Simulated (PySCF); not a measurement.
# GeH2 (SMILES [H][Ge][H]): CCSDT(Q)/STO-3G

What is the energy change on altering one bond length of GeH2 at CCSDT(Q)/STO-3G? 

Program for the calculation: PySCF 2.14.0.

13 further runs of the same task are left out: 1 that didn't finish, 12 set aside as unsound or not needed.

### 1 The system as given

GeH2 has 3 atoms, charge 0, and is taken as a singlet. SMILES: `[H][Ge][H]`. Geometry: a GFN2-xTB relaxation, a rough one for these elements and not checked as a minimum.

Bond lengths: Ge1–H2 1.609 Å, Ge1–H3 1.607 Å. Angles: H2–Ge1–H3 86.5°.

### 2 A single-point energy at CCSDT(Q)/STO-3G

job.py

```python
from pyscf import gto, scf, cc

mol = gto.M(
    atom='''
Ge     0.004590    -0.009050    -0.781020
H      1.098840    -0.017820     0.398440
H     -1.103430     0.026870     0.382580
''',
    max_memory=1860,
    basis='sto-3g',
    charge=0,
    verbose=3,
    spin=0,
)

mf = scf.RHF(mol)
mf.conv_tol = 1e-10
mf.kernel()
if not mf.converged:
    mf = mf.newton().run(mf.mo_coeff, mf.mo_occ)

mycc = cc.CCSDT(mf, frozen=9)
mycc.kernel()
e_bracket, e_q = mycc.ccsdt_q()
e_final = mycc.e_tot + e_q
print(f'total energy: {e_final:.8f} hartree')
```

On the command line:

```
$ OMP_NUM_THREADS=1 python job.py
```

Output:

```text
converged SCF energy = -2052.81779585146
_make_eris_incore_RCCSDT

WARN: A large `blksize` is being used, which may cause large memory consumption
      for storing contraction intermediates. If memory is sufficient, consider using
      `pyscf.cc.rccsdt_highm.RCCSDT` instead.

RCCSDT converged
E(RCCSDT) = -2052.871844799119   E_corr = -0.05404894765929965
E_corr(same-spin) = -0.000221867662428286
E_corr(oppo-spin) = -0.0538270799968714
_make_eris_incore_RCCSDT
total energy: -2052.87189048 hartree
```

It took 1.3 s on 1 thread of Arm Neoverse V2, shared host; peak memory 0.1 GiB.

### 3 The distorted shape, same level

run.py

```python
from pyscf import gto, scf, cc

mol = gto.Mole()
mol.atom = [
    ('Ge', (0.558572, -0.027009, -1.362791)),
    ('H', (1.652822, -0.035779, -0.183331)),
    ('H', (-1.103430, 0.026870, 0.382580)),
]
mol.charge = 0
mol.basis = 'sto-3g'
mol.spin = 0
mol.max_memory = 1860
mol.verbose = 4
mol.build()

hf = scf.RHF(mol)
hf.conv_tol = 1e-10
hf.kernel()
if not hf.converged:
    hf = hf.newton().run(hf.mo_coeff, hf.mo_occ)

mycc = cc.CCSDT(hf, frozen=9)
mycc.kernel()
e_bracket, e_q = mycc.ccsdt_q()
e_tot = mycc.e_tot + e_q
print('E = %.10f Eh' % e_tot)
```

On the command line:

```
$ OMP_NUM_THREADS=1 python run.py
```

Output:

```text
PySCF version 2.14.0

[INPUT] num. atoms = 3
[INPUT] num. electrons = 34
[INPUT] charge = 0
[INPUT] spin (= nelec alpha-beta = 2S) = 0
[INPUT] symmetry False subgroup None
[INPUT] Mole.unit = angstrom
[INPUT] Symbol           X                Y                Z      unit          X                Y                Z       unit  Magmom
[INPUT]  1 Ge     0.558572000000  -0.027009000000  -1.362791000000 AA    1.055548100851  -0.051039612898  -2.575301755022 Bohr   0.0
[INPUT]  2 H      1.652822000000  -0.035779000000  -0.183331000000 AA    3.123380912656  -0.067612511011  -0.346445380143 Bohr   0.0
[INPUT]  3 H     -1.103430000000   0.026870000000   0.382580000000 AA   -2.085180497629   0.050776940967   0.722971420736 Bohr   0.0

nuclear repulsion = 17.7373462411847
number of shells = 10
number of NR pGTOs = 60
number of NR cGTOs = 20
basis = sto-3g
ecp = {}

******** <class 'pyscf.scf.hf.RHF'> ********
method = RHF
initial guess = minao
damping factor = 0
level_shift factor = 0
DIIS = <class 'pyscf.scf.diis.CDIIS'>
diis_start_cycle = 1
diis_space = 8
diis_damp = 0
SCF conv_tol = 1e-10
SCF conv_tol_grad = None
SCF max_cycles = 50
direct_scf = True
direct_scf_tol = 1e-13
Set gradient conv threshold to 1e-05
Initial guess from minao.
init E= -2049.58274869079
  HOMO = -0.34651911769922  LUMO = -0.244066545212284  gap/eV = 2.78788
cycle= 1 E= -2052.63773938516  delta_E= -3.05  |g|= 0.292  |ddm|= 1.87
  HOMO = -0.19177993058633  LUMO = 0.209311827066255  gap/eV = 10.91426
cycle= 2 E= -2052.66978797749  delta_E= -0.032  |g|= 0.0533  |ddm|= 0.596
  HOMO = -0.189348745330731  LUMO = 0.149162085890954  gap/eV = 9.21135
cycle= 3 E= -2052.67227512261  delta_E= -0.00249  |g|= 0.0133  |ddm|= 0.175
  HOMO = -0.196416764164071  LUMO = 0.156957457650711  gap/eV = 9.61580
cycle= 4 E= -2052.67241698005  delta_E= -0.000142  |g|= 0.00331  |ddm|= 0.0345
  HOMO = -0.196627387441022  LUMO = 0.156126686754495  gap/eV = 9.59893
cycle= 5 E= -2052.67242915  delta_E= -1.22e-05  |g|= 0.000545  |ddm|= 0.0134
  HOMO = -0.196640331506127  LUMO = 0.156171101428542  gap/eV = 9.60049
cycle= 6 E= -2052.67242952865  delta_E= -3.79e-07  |g|= 0.000136  |ddm|= 0.00209
  HOMO = -0.196648419696804  LUMO = 0.156174576600403  gap/eV = 9.60080
cycle= 7 E= -2052.67242955502  delta_E= -2.64e-08  |g|= 5.3e-05  |ddm|= 0.000456
  HOMO = -0.196649824268615  LUMO = 0.156173574889329  gap/eV = 9.60081
cycle= 8 E= -2052.67242955978  delta_E= -4.76e-09  |g|= 1.1e-05  |ddm|= 0.000247
  HOMO = -0.196647912884204  LUMO = 0.15617336895679  gap/eV = 9.60076
cycle= 9 E= -2052.67242955996  delta_E= -1.86e-10  |g|= 1.13e-06  |ddm|= 5.26e-05
  HOMO = -0.196648189619253  LUMO = 0.156173463471788  gap/eV = 9.60077
cycle= 10 E= -2052.67242955996  delta_E= -1.82e-12  |g|= 2.6e-07  |ddm|= 3.94e-06
  HOMO = -0.196648172722014  LUMO = 0.156173463013228  gap/eV = 9.60077
Extra cycle  E= -2052.67242955997  delta_E= -1.82e-12  |g|= 1.17e-07  |ddm|= 5.81e-07
converged SCF energy = -2052.67242955997

******** <class 'pyscf.cc.rccsdt.RCCSDT'> ********
RCCSDT nocc = 8, nmo = 11
Allocating only the i<=j<=k part of the T3 amplitude in memory
frozen orbitals 9
max_cycle = 50
conv_tol = 1e-07
conv_tol_normt = 1e-06
diis with the T3 amplitude
diis_space = 6
diis_start_cycle = 0
diis_start_energy_diff = 1e+09
einsum_backend: numpy
_make_eris_incore_RCCSDT
blksize  8    blksize_oovv  4    blksize_oooo  4    blksize_vvvv  1

WARN: A large `blksize` is being used, which may cause large memory consumption
      for storing contraction intermediates. If memory is sufficient, consider using
      `pyscf.cc.rccsdt_highm.RCCSDT` instead.

Approximate memory usage estimate
    T3 memory                25.3 KB
    R3 memory                25.3 KB
    Symmetrized T3 memory    15.2 KB
    ERIs memory               114 KB
    T1-ERIs memory            114 KB
    Intermediates memory      114 KB
    Block workspace          40.5 KB
    T3 einsum buffer         40.5 KB
Total estimated memory        490 KB
Init t2, MP2 energy = -2052.730557131879  E_corr(MP2) -0.058127571912
Init E_corr(RCCSDT) = -0.0581275719123931
cycle =  1  E_corr(RCCSDT) = -0.081095040160  dE = -2.296746824748e-02  norm(d tamps) = 1.08277559e-01
cycle =  2  E_corr(RCCSDT) = -0.091644610140  dE = -1.054956998054e-02  norm(d tamps) = 5.44866283e-02
cycle =  3  E_corr(RCCSDT) = -0.101508060872  dE = -9.863450731948e-03  norm(d tamps) = 2.76378749e-02
cycle =  4  E_corr(RCCSDT) = -0.101261312819  dE =  2.467480535979e-04  norm(d tamps) = 3.77288631e-03
cycle =  5  E_corr(RCCSDT) = -0.101209090701  dE =  5.222211798298e-05  norm(d tamps) = 2.11865757e-03
cycle =  6  E_corr(RCCSDT) = -0.101315257239  dE = -1.061665383787e-04  norm(d tamps) = 7.48080783e-04
cycle =  7  E_corr(RCCSDT) = -0.101316251232  dE = -9.939932779229e-07  norm(d tamps) = 3.09594895e-04
cycle =  8  E_corr(RCCSDT) = -0.101300403691  dE =  1.584754120036e-05  norm(d tamps) = 1.54629407e-04
cycle =  9  E_corr(RCCSDT) = -0.101298864094  dE =  1.539597518738e-06  norm(d tamps) = 8.03200100e-05
cycle = 10  E_corr(RCCSDT) = -0.101298227021  dE =  6.370726066129e-07  norm(d tamps) = 4.46019655e-05
cycle = 11  E_corr(RCCSDT) = -0.101299604978  dE = -1.377957267359e-06  norm(d tamps) = 1.96421489e-05
cycle = 12  E_corr(RCCSDT) = -0.101299955515  dE = -3.505368029177e-07  norm(d tamps) = 7.74163270e-06
cycle = 13  E_corr(RCCSDT) = -0.101299925833  dE =  2.968242447665e-08  norm(d tamps) = 4.58456796e-06
cycle = 14  E_corr(RCCSDT) = -0.101299928267  dE = -2.434676238394e-09  norm(d tamps) = 1.95935417e-06
cycle = 15  E_corr(RCCSDT) = -0.101299865458  dE =  6.280971541484e-08  norm(d tamps) = 9.04631696e-07
RCCSDT converged
E(RCCSDT) = -2052.773729425424   E_corr = -0.1012998654577166
E_corr(same-spin) = -0.000243631702624339
E_corr(oppo-spin) = -0.101056233755092
_make_eris_incore_RCCSDT
[Q] correction = -2.539572485340e-05    (Q) correction = -2.884340079168e-05
E = -2052.7737582688 Eh
```

Run time: 1.3 s. Hardware: 1 thread of Arm Neoverse V2, shared host; peak memory 0.1 GiB.

### 4 Summary of results

At CCSDT(Q)/STO-3G, 9 core orbitals frozen:

| quantity | value |
| --- | --- |
| first shape: total energy | -2052.87189 Eh |
| first shape: dipole moment (Hartree–Fock density) | 0.16 D |
| first shape: HOMO energy (Hartree–Fock orbitals) | -6.47 eV |
| first shape: LUMO energy (Hartree–Fock orbitals) | 4.69 eV |
| first shape: HOMO–LUMO gap (Hartree–Fock orbitals) | 11.16 eV |
| first shape: correlation energy (9 core orbitals frozen) | -54.1 mEh |
| first shape: T1 diagnostic | 0.006 |
| distorted shape: total energy | -2052.77376 Eh |
| distorted shape: dipole moment (Hartree–Fock density) | 1.72 D |
| distorted shape: HOMO energy (Hartree–Fock orbitals) | -5.35 eV |
| distorted shape: LUMO energy (Hartree–Fock orbitals) | 4.25 eV |
| distorted shape: HOMO–LUMO gap (Hartree–Fock orbitals) | 9.60 eV |
| distorted shape: correlation energy (9 core orbitals frozen) | -101.3 mEh |
| distorted shape: T1 diagnostic | 0.018 |
| energy change with the Ge1–H3 bond stretched from 1.607 to 2.411 Å | 2.670 eV |

In words: With the Ge1–H3 bond stretched from 1.607 to 2.411 Å the energy rises by 2.67 eV (62 kcal/mol). The first shape isn't relaxed at this level, so the change isn't measured from a minimum. The minimal basis adds a large error of its own. Mulliken charges (distorted shape) of the mean-field density run from -0.24 on H3 to +0.42 on Ge1.
